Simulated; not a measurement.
# MgTi7N8: relaxing cell and atoms, part 2 of 3

Aim: for MgTi7N8, 3 runs in a chain (relaxing cell and atoms).

DFT PBE, scalar-relativistic, plane waves, PAW.

### Step 3. Relaxing cell and atoms

It takes the final geometry of step 2: the cell is strained.

input.yaml reads:

```yaml
crystal:
  lattice:
    - [8.4423461441, 0.0, 0.0]
    - [0.0, 8.4423461441, 0.0]
    - [0.0, 0.0, 4.2687834833]
  atoms:
    - { symbol: Ti, position: [0.0001040913, 0.0002239474, 0.0] }
    - { symbol: Ti, position: [0.0017196051, 0.2486121196, 0.5] }
    - { symbol: Ti, position: [0.2500730167, 7.30167e-05, 0.5] }
    - { symbol: Mg, position: [0.252183163, 0.247816837, 0.0] }
    - { symbol: Ti, position: [0.0001036719, 0.4998963281, 0.0] }
    - { symbol: Ti, position: [0.0015366681, 0.7515366681, 0.5] }
    - { symbol: Ti, position: [0.2513878804, 0.4982803949, 0.5] }
    - { symbol: Ti, position: [0.2502239474, 0.7501040913, 0.0] }
    - { symbol: Mg, position: [0.497816837, 0.002183163, 0.0] }
    - { symbol: Ti, position: [0.4999269833, 0.2499269833, 0.5] }
    - { symbol: Ti, position: [0.7482803949, 0.0013878804, 0.5] }
    - { symbol: Ti, position: [0.7498959087, 0.2497760526, 0.0] }
    - { symbol: Ti, position: [0.4997760526, 0.4998959087, 0.0] }
    - { symbol: Ti, position: [0.4986121196, 0.7517196051, 0.5] }
    - { symbol: Ti, position: [0.7484633319, 0.4984633319, 0.5] }
    - { symbol: Ti, position: [0.7498963281, 0.7501036719, 0.0] }
    - { symbol: "N", position: [0.2461963355, -0.0038036645, 0.0] }
    - { symbol: "N", position: [0.250098011, 0.249901989, 0.5] }
    - { symbol: "N", position: [0.499901989, 9.8011e-05, 0.5] }
    - { symbol: "N", position: [0.5038036645, 0.2538036645, 0.0] }
    - { symbol: "N", position: [0.2506206806, 0.5009614414, 0.0] }
    - { symbol: "N", position: [0.2495510403, 0.7494140022, 0.5] }
    - { symbol: "N", position: [0.5004489597, 0.5005859978, 0.5] }
    - { symbol: "N", position: [0.4993793194, 0.7490385586, 0.0] }
    - { symbol: "N", position: [0.7509614414, 0.0006206806, 0.0] }
    - { symbol: "N", position: [0.7505859978, 0.2504489597, 0.5] }
    - { symbol: "N", position: [-0.0005859978, -0.0004489597, 0.5] }
    - { symbol: "N", position: [-0.0009614414, 0.2493793194, 0.0] }
    - { symbol: "N", position: [0.749444673, 0.499444673, 0.0] }
    - { symbol: "N", position: [0.7504500431, 0.7495499569, 0.5] }
    - { symbol: "N", position: [-0.0004500431, 0.5004500431, 0.5] }
    - { symbol: "N", position: [0.000555327, 0.750555327, 0.0] }
scf:
  occupations: { method: methfessel_paxton, width: 0.1 }
output:
  forces: true
  stress: true
  eigenvalues: true
kpoints:
  mp_grid: { grid: [4, 4, 8] }
hamiltonian:
  xc: pbe
relax:
  f_tol: 0.01
  adjacent_minimum: "off"
  cell: { stress_tol: 0.05, fix: [a, b, angles] }
```

On the command line:

```console
$ dft run input.yaml --threads 4 --pin off --max-ram 14336MiB --backend cpu --events-out ev --progress --plain --runs-dir out
```

Standard output:

```text
Warning: RAYON_NUM_THREADS=4 ignored (pool sized by the plan → 4); use --threads N
Engine: dft, x86_64-unknown-linux-gnu
Pseudopotentials: kind: paw
Pseudopotential: Ti, paw, valence charge 12, recommended cutoff 420 eV (normal), Ti.paw
Pseudopotential: Mg, paw, valence charge 10, recommended cutoff 420 eV (normal), Mg.paw
Pseudopotential: N, paw, valence charge 5, recommended cutoff 420 eV (normal), N.paw
Functional definition: PBE
  parameter kappa = 0.804
  parameter beta = 0.06672455060314922
  exchange = pbe_x(kappa = kappa, mu = beta*pi^2/3)
  correlation = pbe_c(beta = beta)
Crystal: 32 atoms, lattice volume = 304.250 Å³
Basis set: ecut = 420 eV, 5931 PW (Γ), exchange–correlation on 120×120×60 points (8 copies of the dense FFT grid, shifted against one another)
Bands: 166, of which v1, the nominal top of the filled ones, is band 134 counted from 1 (133 counted from 0)
Symmetry: 8 space group operations
Space group: Cmmm (ITA 65), of the structure as read, at distance tolerance 6.7e-5 Å
k-points: 35 of 128
Non-local potential: Ti, projectors of the file, l = 0: 3, l = 1: 2, l = 2: 3, l = 3: 1
Non-local potential: Mg, projectors of the file, l = 0: 3, l = 1: 2, l = 2: 1
Non-local potential: N, projectors of the file, l = 0: 2, l = 1: 2, l = 2: 1
PAW form: soft (Blöchl's): semilocal exchange-correlation on the pseudo side does not see the compensation charge
PAW one-centre angular grid: Ti, 590 points (default); XC on 64 Gauss nodes
PAW one-centre angular grid: Mg, 110 points (default); XC on 64 Gauss nodes
PAW one-centre angular grid: N, 110 points (default); XC on 64 Gauss nodes
Initial density: superposition of atomic densities (neutral atoms: chi_scale 0, normalization atom), corrected by the library's trained network
Initial wavefunctions: pseudopotential atomic-orbital guess
Functional: x = pbe(κ = 0.804, μ = 0.2195149727645171), c = pbe(β = 0.06672455060314922)
SCF iter   1: F=—  HF=-45038.915876 eV  |F-HF|=—  |Δ(HF+E_count)|=         —  Δρ=4.90e-3  dr2=1.40e-1  ethr=1.77e-3  ⟨swp⟩=4.0  Hψ=20422  notcnv=0
preconditioner: auto → Kerker (q_TF=auto, 2.671 Å⁻¹)  [metal: Δε(μ)=0.010 eV  Ē_g=8.387 eV  σ=0.100 eV  W_gap=0.08  n_scr=86 (ndim 8)  ℏωp=25.2 eV  f_vac=0.000  D(μ)=12.65/eV (n_scr^D=102)]
SCF iter   2: F=—  HF=-45038.902531 eV  |F-HF|=—  |Δ(HF+E_count)|=   1.33e-2  S|Δr|=    0.00e0  Δρ=2.43e-3  dr2=4.25e-2  ethr=5.23e-5  ⟨swp⟩=1.1  Hψ=6690  notcnv=0
SCF iter   3: F=—  HF=-45038.898657 eV  |F-HF|=—  |Δ(HF+E_count)|=   3.87e-3  S|Δr|=    0.00e0  Δρ=4.14e-4  dr2=1.73e-3  ethr=1.59e-5  ⟨swp⟩=2.0  Hψ=6205  notcnv=0
SCF iter   4: F=—  HF=-45038.898385 eV  |F-HF|=—  |Δ(HF+E_count)|=   2.72e-4  S|Δr|=    0.00e0  Δρ=1.38e-4  dr2=1.37e-4  ethr=6.47e-7  ⟨swp⟩=2.0  Hψ=7753  notcnv=0
SCF iter   5: F=—  HF=-45038.898366 eV  |F-HF|=—  |Δ(HF+E_count)|=   1.95e-5  S|Δr|=    0.00e0  Δρ=4.72e-5  dr2=2.22e-5  ethr=5.10e-8  ⟨swp⟩=2.0  Hψ=7828  notcnv=0
SCF iter   6: F=—  HF=-45038.894706 eV  |F-HF|=—  |Δ(HF+E_count)|=   3.66e-3  S|Δr|=    0.00e0  Δρ=2.56e-5  dr2=3.22e-6  ethr=8.29e-9  ⟨swp⟩=2.0  Hψ=10357  notcnv=0
SCF iter   7: F=—  HF=-45038.894706 eV  |F-HF|=—  |Δ(HF+E_count)|=   2.02e-7  S|Δr|=    0.00e0  Δρ=9.64e-6  dr2=5.87e-7  ethr=1.20e-9  ⟨swp⟩=2.0  Hψ=9804  notcnv=0
SCF iter   8: F=—  HF=-45038.894706 eV  |F-HF|=—  |Δ(HF+E_count)|=   8.68e-8  S|Δr|=    0.00e0  Δρ=3.28e-6  dr2=1.09e-7  ethr=2.19e-10  ⟨swp⟩=2.0  Hψ=9728  notcnv=0
SCF iter   9: F=-45038.894706 eV  HF=-45038.894706 eV  |F-HF|=1.39e-8  |Δ(HF+E_count)|=   1.07e-8  S|Δr|=    0.00e0  Δρ=1.38e-6  dr2=1.70e-8  ethr=3.73e-11  ⟨swp⟩=8.9  Hψ=20779  notcnv=0
SCF 1 converged in 9 iterations: F = -45038.894706 eV  dr2 = 1.70e-8
relax step   1: F+E_penalty+E_count = -45038.89470596 eV  Δ(F+E_penalty+E_count) = +0.000e0 eV  max|allowed force component| = 4.863e-2 eV/Å  Δτ_max = 0.0000 Å  P = +2.726 GPa  Ω = 304.250 Å³  fix = [a, b, alpha, beta, gamma]  reactions: a +4.774, b +4.774 GPa; gamma +0.012 GPa/rad  (9 SCF iters, dr2 threshold 1.00e-7 eV, accepted)
[... 11 lines left out ...]
relax step   2: F+E_penalty+E_count = -45038.89917693 eV  Δ(F+E_penalty+E_count) = -4.471e-3 eV  max|allowed force component| = 2.371e-2 eV/Å  Δτ_max = 0.0023 Å  P = +3.085 GPa  Ω = 303.816 Å³  energy of the carried Pulay correction = +1.317e-3 eV  fix = [a, b, alpha, beta, gamma]  reactions: a +4.948, b +4.948 GPa; gamma +0.017 GPa/rad  (4 SCF iters, dr2 threshold 3.20e-6 eV, accepted)
[... 9 lines left out ...]
relax step   3: F+E_penalty+E_count = -45038.90126849 eV  Δ(F+E_penalty+E_count) = -2.092e-3 eV  max|allowed force component| = 2.278e-3 eV/Å  Δτ_max = 0.0018 Å  P = +3.407 GPa  Ω = 303.428 Å³  energy of the carried Pulay correction = +2.496e-3 eV  fix = [a, b, alpha, beta, gamma]  reactions: a +5.099, b +5.099 GPa; gamma +0.020 GPa/rad  (5 SCF iters, dr2 threshold 1.03e-6 eV, accepted)
[... 12 lines left out ...]
relax step   4: F+E_penalty+E_count = -45038.89885079 eV  Δ(F+E_penalty+E_count) = +2.418e-3 eV  max|allowed force component| = 2.462e-3 eV/Å  Δτ_max = 0.0000 Å  P = +3.394 GPa  Ω = 303.428 Å³  fix = [a, b, alpha, beta, gamma]  reactions: a +5.090, b +5.090 GPa; gamma +0.020 GPa/rad  stress off target by 3.85e-3 GPa on what of the cell is left free  SCF on the basis re-selected at this cell (its energy is not comparable with the rows above)  (8 SCF iters)
basis re-selected at this cell: Δ(F+E_penalty+E_count) = +2.418e-3 eV, ΔP = -0.013 GPa vs the last step (what re-selecting the basis moved, of the pressure what is left beyond the Pulay correction that the steps carried, after the strain that the cell walked since its last selection, with what the two solves' SCF thresholds leave and, on support functions, any second-order correction that the steps lacked; it is no measure of the basis error at this ecutwfc). This SCF's stress stands 3.85e-3 GPa from its target on what of the cell is left free (relax.cell.stress_tol is 5.00e-2 GPa) and its largest allowed force component is 2.46e-3 eV/Å (relax.f_tol is 1.00e-2 eV/Å): within both
SCF converged after 8 iterations
Stability not checked: this state was not tested for a lower state beside it, because cold or Methfessel-Paxton smearing, or corrected tetrahedra, fill the levels in a way that the test cannot read (fill_not_monotonic; see scf.lower_state_search)
Free energy (F): -45038.898851 eV
Harris-Foulkes:  -45038.898851 eV  (|F-HF|=5.82e-11)
Internal energy: -45038.896899 eV  (E = F + TS)
E sigma→0 (E₀):  -45038.898363 eV
Entropy (-TS):   -0.001952 eV (-0.061 meV/atom)
Fermi energy:    16.418638 eV
--- Per-component energies (eV) ---
  E_band       = -1862.641636
  E_kinetic    = 6113.759357
  E_local      = -14034.496055  (includes V_loc(G=0)·N_el)
  E_nonlocal   = 994.240573
  E_hartree    = 5423.314060
  E_xc         = -2421.686561
  E_vxc        = -3056.259947  (∫ρ·V_xc dr)
  E_paw        = -17270.935003  (= ΣΔE_a)
  E_vpaw       = -2726.517121  (= ΣTr[D̂ρ^β])
  E_aug_tail   = 0.002939  (compensation charges beyond the density's cutoff)
  E_ewald      = -23843.096208
  E_smearing   = -0.001952  (= −TS)
  E_closure    = 0.000000  (closes the sum)
  Σ components = -45038.898851   (vs F -45038.898851, Δ=0.00e0)
--- Forces (eV/Å), atoms counted from 1 ---
  atom   1  Ti     0.00180444     0.00130808     0.00000000
  atom   2  Ti    -0.00246227     0.00084583    -0.00000000
  atom   3  Ti     0.00082586     0.00082586    -0.00000000
  atom   4  Mg     0.00107113    -0.00107113     0.00000000
  atom   5  Ti     0.00112569    -0.00112569     0.00000000
  atom   6  Ti    -0.00166677    -0.00166677    -0.00000000
  atom   7  Ti    -0.00084583     0.00246227    -0.00000000
  atom   8  Ti     0.00130808     0.00180444     0.00000000
  atom   9  Mg    -0.00107113     0.00107113    -0.00000000
  atom  10  Ti    -0.00082586    -0.00082586     0.00000000
  atom  11  Ti     0.00246227    -0.00084583     0.00000000
  atom  12  Ti    -0.00180444    -0.00130808    -0.00000000
  atom  13  Ti    -0.00130808    -0.00180444    -0.00000000
  atom  14  Ti     0.00084583    -0.00246227     0.00000000
  atom  15  Ti     0.00166677     0.00166677     0.00000000
  atom  16  Ti    -0.00112569     0.00112569    -0.00000000
  atom  17  N     -0.00010756    -0.00010756    -0.00000000
  atom  18  N     -0.00071751     0.00071751     0.00000000
  atom  19  N      0.00071751    -0.00071751    -0.00000000
  atom  20  N      0.00010756     0.00010756     0.00000000
  atom  21  N     -0.00051457     0.00019126    -0.00000000
  atom  22  N     -0.00105165     0.00037111     0.00000000
  atom  23  N      0.00105165    -0.00037111    -0.00000000
  atom  24  N      0.00051457    -0.00019126     0.00000000
  atom  25  N      0.00019126    -0.00051457     0.00000000
  atom  26  N     -0.00037111     0.00105165     0.00000000
  atom  27  N      0.00037111    -0.00105165     0.00000000
  atom  28  N     -0.00019126     0.00051457    -0.00000000
  atom  29  N     -0.00021536    -0.00021536     0.00000000
  atom  30  N     -0.00012042     0.00012042    -0.00000000
  atom  31  N      0.00012042    -0.00012042     0.00000000
  atom  32  N      0.00021536     0.00021536    -0.00000000
  max |Σ_I F_I| component: 2.82e-18 eV/Å
--- Stress (GPa, compression-positive) ---
        5.089740      -0.019730      -0.000000
       -0.019730       5.089740      -0.000000
       -0.000000      -0.000000       0.003854
  P = ⅓ Tr σ = 3.3944 GPa (33.944 kbar)
--- Band table (eV; the first three rows and the last of 35) ---
  k-point 0: bands = ["-58.5592", "-58.5574", "-41.4639", "-41.4282", "-41.3921", "-41.3768", "-41.3761", "-41.3601", "-41.3592", "-41.3379", "-41.3329", "-41.3302", "-41.3123", "-41.3023", "-41.3016", "-41.2991", "-25.3406", "-25.3289", "-25.3249", "-25.3206", "-25.3179", "-25.3146", "-17.9641", "-17.9587", "-17.9430", "-17.9147", "-17.9140", "-17.8364", "-17.8293", "-17.8274", "-17.7974", "-17.7927", "-17.7788", "-17.7736", "-17.7667", "-17.7603", "-17.7486", "-17.7143", "-17.7044", "-17.7013", "-17.6929", "-17.6924", "-17.6896", "-17.6542", "-17.6476", "-17.6416", "-17.6366", "-17.6365", "-17.6292", "-17.6088", "-17.5839", "-17.5812", "-17.5640", "-17.5603", "-17.5454", "-17.5330", "-17.5248", "-17.5021", "-17.4924", "-17.4921", "-17.4740", "-17.4683", "-17.4586", "-17.4249", "-0.6079", "0.4103", "0.4789", "0.5665", "0.6098", "0.7940", "0.8226", "0.9595", "1.2565", "1.2809", "1.3539", "1.4033", "1.5041", "1.6254", "1.8645", "1.9209", "9.5260", "9.5321", "9.7556", "9.7744", "10.4200", "10.4427", "10.4605", "10.5125", "10.5288", "10.6511", "10.6575", "10.8899", "10.9055", "10.9295", "10.9591", "10.9798", "10.9924", "11.1267", "11.1380", "11.1430", "11.1589", "11.1932", "11.2314", "11.2571", "11.2607", "11.2937", "11.3835", "11.6984", "11.7534", "12.3022", "12.4519", "13.1321", "13.1805", "13.1901", "13.2278", "13.2301", "13.2651", "13.2712", "13.3635", "13.3685", "13.3903", "13.4251", "13.4457", "13.5035", "13.6055", "13.6592", "13.7500", "13.9341", "14.5957", "14.6273", "14.6393", "14.7467", "14.7791", "14.9677", "15.2548", "16.1643", "16.1678", "16.3631", "17.1026", "17.2485", "17.3524", "17.3778", "17.3967", "17.4450", "17.4500", "17.4707", "17.5688", "17.5887", "17.6131", "17.6328", "17.6967", "17.7006", "17.7107", "17.9704", "17.9764", "18.0336", "18.1670", "18.1983", "18.2046", "18.2195", "18.2288", "18.2296", "18.3173", "18.3383", "18.3737", "18.3822"]
[... 3 lines left out ...]
--- Relaxed structure (3 steps of the walk, 3 accepted, 1 SCFs on fresh bases) ---
  F+E_penalty+E_count = -45038.89885079 eV   max|allowed force component| = 2.462e-3 eV/Å   (the final SCF, on the basis selected at the relaxed cell)
  cell:  # Å, volume = 303.4280 Å³
    - [8.4423461441, 2.8399506130853446e-114, 3.2098065224462407e-112]
    - [2.8399506130853446e-114, 8.4423461441, 2.0897280989064363e-127]
    - [1.6230048891305947e-112, 1.0566490216033055e-127, 4.257251877637342]
  atoms:
    - { symbol: Ti, position: [0.0001207026893208477, 0.0003239680860190366, -1.620276312278886e-35] }
    - { symbol: Ti, position: [0.001712507585039449, 0.2486823856708593, 0.5000000000000001] }
    - { symbol: Ti, position: [0.2501494517449083, 0.00014945174490837025, 0.5000000000000001] }
    - { symbol: Mg, position: [0.2522104368971425, 0.2477895631028575, 3.067620346496735e-35] }
    - { symbol: Ti, position: [0.00020478430211513432, 0.4997952156978848, 2.2216841073191794e-35] }
    - { symbol: Ti, position: [0.0014335672845771424, 0.7514335672845771, 0.5000000000000001] }
    - { symbol: Ti, position: [0.2513176143291407, 0.4982874924149606, 0.5000000000000001] }
    - { symbol: Ti, position: [0.250323968086019, 0.7501207026893209, 2.6798995702070223e-35] }
    - { symbol: Mg, position: [0.4977895631028575, 0.002210436897142512, 4.213159003716342e-35] }
    - { symbol: Ti, position: [0.49985054825509173, 0.24985054825509165, 0.5000000000000001] }
    - { symbol: Ti, position: [0.7482874924149606, 0.001317614329140654, 0.5000000000000001] }
    - { symbol: Ti, position: [0.7498792973106793, 0.24967603191398097, -6.413915000951703e-35] }
    - { symbol: Ti, position: [0.4996760319139809, 0.4998792973106792, 5.650589722631329e-36] }
    - { symbol: Ti, position: [0.4986823856708593, 0.7517125075850394, 0.5000000000000001] }
    - { symbol: Ti, position: [0.7485664327154229, 0.49856643271542284, 0.5000000000000001] }
    - { symbol: Ti, position: [0.7497952156978849, 0.7502047843021152, 1.5343609129874155e-35] }
    - { symbol: N, position: [0.2465352666460649, -0.003464733353935102, 1.1995111516462998e-35] }
    - { symbol: N, position: [0.2501410294004781, 0.24985897059952195, 0.5000000000000001] }
    - { symbol: N, position: [0.49985897059952195, 0.00014102940047808514, 0.5000000000000001] }
    - { symbol: N, position: [0.5034647333539352, 0.25346473335393516, 3.5357491246874404e-36] }
    - { symbol: N, position: [0.25060998641534, 0.5006390071127643, 1.3052531815434942e-35] }
    - { symbol: N, position: [0.2495956968696554, 0.7494342457571493, 0.5000000000000001] }
    - { symbol: N, position: [0.5004043031303448, 0.5005657542428507, 0.5000000000000001] }
    - { symbol: N, position: [0.4993900135846601, 0.7493609928872357, 2.0102000475247908e-35] }
    - { symbol: N, position: [0.7506390071127643, 0.0006099864153399679, 3.5610831526836427e-35] }
    - { symbol: N, position: [0.7505657542428507, 0.2504043031303446, 0.5000000000000001] }
    - { symbol: N, position: [-0.0005657542428507364, -0.0004043031303446425, 0.5000000000000001] }
    - { symbol: N, position: [-0.0006390071127643589, 0.24939001358466004, -9.153294462975895e-36] }
    - { symbol: N, position: [0.7494404201704025, 0.4994404201704026, 3.2086097196929945e-35] }
    - { symbol: N, position: [0.750421812392886, 0.7495781876071141, 0.5000000000000001] }
    - { symbol: N, position: [-0.0004218123928860103, 0.500421812392886, 0.5000000000000001] }
    - { symbol: N, position: [0.0005595798295974741, 0.7505595798295975, 2.8561362867023464e-35] }
```

It took 2.1 min on 4 threads of Intel Xeon Platinum 8488C (Sapphire Rapids), shared host; peak memory 2.3 GiB.

Relaxation path:

```
step  E - E(step 1) (eV/cell)  largest force component (eV/Å)  pressure (GPa)  volume (Å³)
   1                   0.0000                          0.0486            2.73       304.25
   2                  -0.0045                          0.0237            3.08       303.82
   3                  -0.0066                          0.0023            3.41       303.43
   4                  -0.0041                          0.0025            3.39       303.43
```

Step 1 is the start. Step 4 repeats the geometry before it on a plane-wave basis chosen anew for that cell, so its energy need not be comparable with the rows above.

|  | before | after | change |
| --- | --- | --- | --- |
| a (Å) | 8.442 | 8.442 | 0.0 % |
| b (Å) | 8.442 | 8.442 | 0.0 % |
| c (Å) | 4.269 | 4.257 | -0.3 % |
| volume (Å³/atom) | 9.51 | 9.48 | -0.3 % |
| shortest distance (Å) | 2.078 | 2.081 | +0.1 % |
| space group (0.01 Å) | Cmmm | Cmmm | same |

Forces and stress were held to the start's 8 operations: a distortion of lower symmetry was not tested.

(Part 2 of 3 ends here.)
